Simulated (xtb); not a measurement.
# C2H4BClN (SMILES [H]/[C]=C\B(N)Cl) at GFN0-xTB

What is the vertical doublet–quartet gap of C2H4BClN at GFN0-xTB? 

Program for the calculation: xtb 6.7.1.

16 further runs of the same task are left out: 16 set aside as unsound or not needed.

## Step 1: The structure to begin with

C2H4BClN has 9 atoms, charge 0, and is taken as a doublet. SMILES: `[H]/[C]=C\B(N)Cl`. The shape is that of a GFN2-xTB optimisation. This is one conformer, not always the lowest.

Bond lengths: C1–C2 1.298 Å, C2–B3 1.578 Å, B3–N4 1.387 Å, B3–Cl5 1.732 Å, C1–H6 1.068 Å, C2–H7 1.088 Å, N4–H8 1.006 Å, N4–H9 1.007 Å. Angles: C1–C2–B3 127.1°, C2–B3–N4 120.6°, C2–B3–Cl5 121.2°, N4–B3–Cl5 118.3°, C1–C2–H7 118.7°, B3–C2–H7 114.2°, C2–C1–H6 135.7°, B3–N4–H8 123.7°, B3–N4–H9 123.0°, H8–N4–H9 113.2°.

## Step 2: Energy and gradient at GFN0-xTB

Contents of coord:

```
$coord angs
    -0.9469300     1.3881800     1.3721700  C
    -0.3210400     0.3250100     0.9686900  C
     0.0525900    -0.0522100    -0.5169800  B
     0.8120200    -1.1800900    -0.7883100  N
    -0.4667600     0.9269400    -1.8483800  Cl
    -1.3685400     2.2507100     0.9037000  H
     0.0022400    -0.4033500     1.7092500  H
     1.1599500    -1.8024400    -0.0793200  H
     1.0764700    -1.4527600    -1.7208300  H
$end
```

Command:

```console
$ xtb coord --grad --gfn 0 -u 1 | tee coord.out
```

Standard output:

```text
* xtb version 6.7.1
[...]
          :  # basis functions                  34          :
[...]
          :  # electrons                        27          :
[...]
 Zeroth order Hamiltonian       ...        0 min,  0.000 sec ( 11.924%)
[...]
         ::                     SUMMARY                     ::
         :::::::::::::::::::::::::::::::::::::::::::::::::::::
         :: total energy             -14.967658668300 Eh    ::
         :: gradient norm              0.023641255179 Eh/a0 ::
         :: HOMO-LUMO gap              2.393669148030 eV    ::
         ::.................................................::
         :: H0 energy                -15.061555335432 Eh    ::
         :: repulsion energy           0.192805806924 Eh    ::
         :: electrostat energy        -0.075755545251 Eh    ::
         :: -> Gsolv                   0.000000000000 Eh    ::
         ::    -> Gsasa                0.000000000000 Eh    ::
         ::    -> Gshift               0.000000000000 Eh    ::
         :: dispersion energy         -0.002329720535 Eh    ::
         :: short-range corr.         -0.020823874006 Eh    ::
         :: add. restraining           0.000000000000 Eh    ::
         :: total charge              -0.000000000000 e     ::
         :::::::::::::::::::::::::::::::::::::::::::::::::::::
[...]
        14        1.0000           -0.3623467              -9.8600 (HOMO)
        15                         -0.2743810              -7.4663 (LUMO)
[...]
     #   Z          covCN         q      C6AA      α(0)
     1   6 C        1.909    -0.286    40.499    10.266
     2   6 C        2.809     0.074    27.798     8.610
     3   5 B        2.564     0.216    31.809     9.347
     4   7 N        2.586    -1.022    51.782    10.773
     5  17 Cl       0.852    -0.141   101.529    15.402
     6   1 H        0.927     0.218     1.010     1.572
     7   1 H        0.925     0.119     1.620     1.990
     8   1 H        0.860     0.396     0.486     1.092
     9   1 H        0.860     0.425     0.436     1.035
[...]
     #   Z sym  total        # sym  WBO       # sym  WBO       # sym  WBO
 ---------------------------------------------------------------------------
     1   6 C    3.353 --     2 C    2.162     6 H    0.979     3 B    0.120
     2   6 C    3.926 --     1 C    2.162     7 H    0.946     3 B    0.790
     3   5 B    3.000 --     4 N    1.162     5 Cl   0.912     2 C    0.790
                             1 C    0.120
     4   7 N    3.144 --     3 B    1.162     8 H    0.960     9 H    0.957
     5  17 Cl   1.009 --     3 B    0.912
     6   1 H    1.002 --     1 C    0.979
     7   1 H    0.997 --     2 C    0.946
     8   1 H    0.969 --     4 N    0.960
     9   1 H    0.976 --     4 N    0.957
 ---------------------------------------------------------------------------
[...]
          | TOTAL ENERGY              -14.967658668300 Eh   |
          | GRADIENT NORM               0.023641255179 Eh/α |
          | HOMO-LUMO GAP               2.393669148030 eV   |
           -------------------------------------------------
[...]
```

Standard error:

```text
normal termination of xtb
```

It took 0.03 s on 1 thread of Intel Xeon Platinum 8375C at 2.90GHz (Ice Lake), shared host.

## Step 3: The quartet at the same level

Contents of coord:

```
$coord
     -1.789438359192      2.623280011683      2.593025496428  c
     -0.606677675050      0.614179887765      1.830558799664  c
      0.099380696894     -0.098662600967     -0.976950611909  b
      1.534495407719     -2.230046902410     -1.489690001304  n
     -0.882048565930      1.751662733961     -3.492931974236  cl
     -2.586165790595      4.253225485956      1.707745498824  h
      0.004232986519     -0.762221032368      3.230014378517  h
      2.191987818260     -3.406117956070     -0.149893076205  h
      2.034233481376     -2.745318524811     -3.251897407040  h
$end
```

Command:

```console
$ xtb --grad --gfn 0 -u 3 -- coord | tee coord.out
```

Standard output, shortened:

```text
* xtb version 6.7.1
[...]
          :  # basis functions                  34          :
[...]
          :  # electrons                        27          :
[...]
 Zeroth order Hamiltonian       ...        0 min,  0.000 sec ( 11.528%)
[...]
         ::                     SUMMARY                     ::
         :::::::::::::::::::::::::::::::::::::::::::::::::::::
         :: total energy             -14.799644792964 Eh    ::
         :: gradient norm              0.185779680993 Eh/a0 ::
         :: HOMO-LUMO gap              2.741101090590 eV    ::
         ::.................................................::
         :: H0 energy                -14.893541460091 Eh    ::
         :: repulsion energy           0.192805806919 Eh    ::
         :: electrostat energy        -0.075755545251 Eh    ::
         :: -> Gsolv                   0.000000000000 Eh    ::
         ::    -> Gsasa                0.000000000000 Eh    ::
         ::    -> Gshift               0.000000000000 Eh    ::
         :: dispersion energy         -0.002329720535 Eh    ::
         :: short-range corr.         -0.020823874006 Eh    ::
         :: add. restraining           0.000000000000 Eh    ::
         :: total charge              -0.000000000000 e     ::
         :::::::::::::::::::::::::::::::::::::::::::::::::::::
[...]
        15        1.0000           -0.2743810              -7.4663 (HOMO)
        16                         -0.1736474              -4.7252 (LUMO)
[...]
          | TOTAL ENERGY              -14.799644792964 Eh   |
          | GRADIENT NORM               0.185779680993 Eh/α |
          | HOMO-LUMO GAP               2.741101090590 eV   |
           -------------------------------------------------
[...]
```

Standard error:

```text
normal termination of xtb
```

Wall time 0.025 s (1 thread of Intel Xeon Platinum 8375C at 2.90GHz (Ice Lake), shared host).

## Step 4: Outcome

At GFN0-xTB:

| quantity | value |
| --- | --- |
| doublet: total energy | -14.96766 Eh |
| doublet: dipole moment | 3.32 D |
| doublet: HOMO energy (partly filled) | -9.86 eV |
| doublet: LUMO energy | -7.47 eV |
| doublet: dispersion energy | -6.12 kJ/mol |
| doublet: largest force on an atom | 0.662 eV/Å |
| doublet: mean polarisability (D4 model) | 60.1 bohr³ |
| quartet: total energy | -14.79964 Eh |
| quartet: dipole moment | 12.02 D |
| quartet: HOMO energy (partly filled) | -7.47 eV |
| quartet: LUMO energy | -4.73 eV |
| quartet: dispersion energy | -6.12 kJ/mol |
| quartet: largest force on an atom | 6.934 eV/Å |
| quartet: mean polarisability (D4 model) | 60.1 bohr³ |
| vertical energy of the quartet above the doublet | 4.572 eV |

In words: The method runs without spin polarisation, so open shells lack the exchange term that lowers high spin: such gaps come out too high and can have the wrong sign. The largest force (doublet) is 0.66 eV/Å: the shape isn't a stationary point for this species at this level. At this shape the quartet lies 4.57 eV (105 kcal/mol) above the doublet.
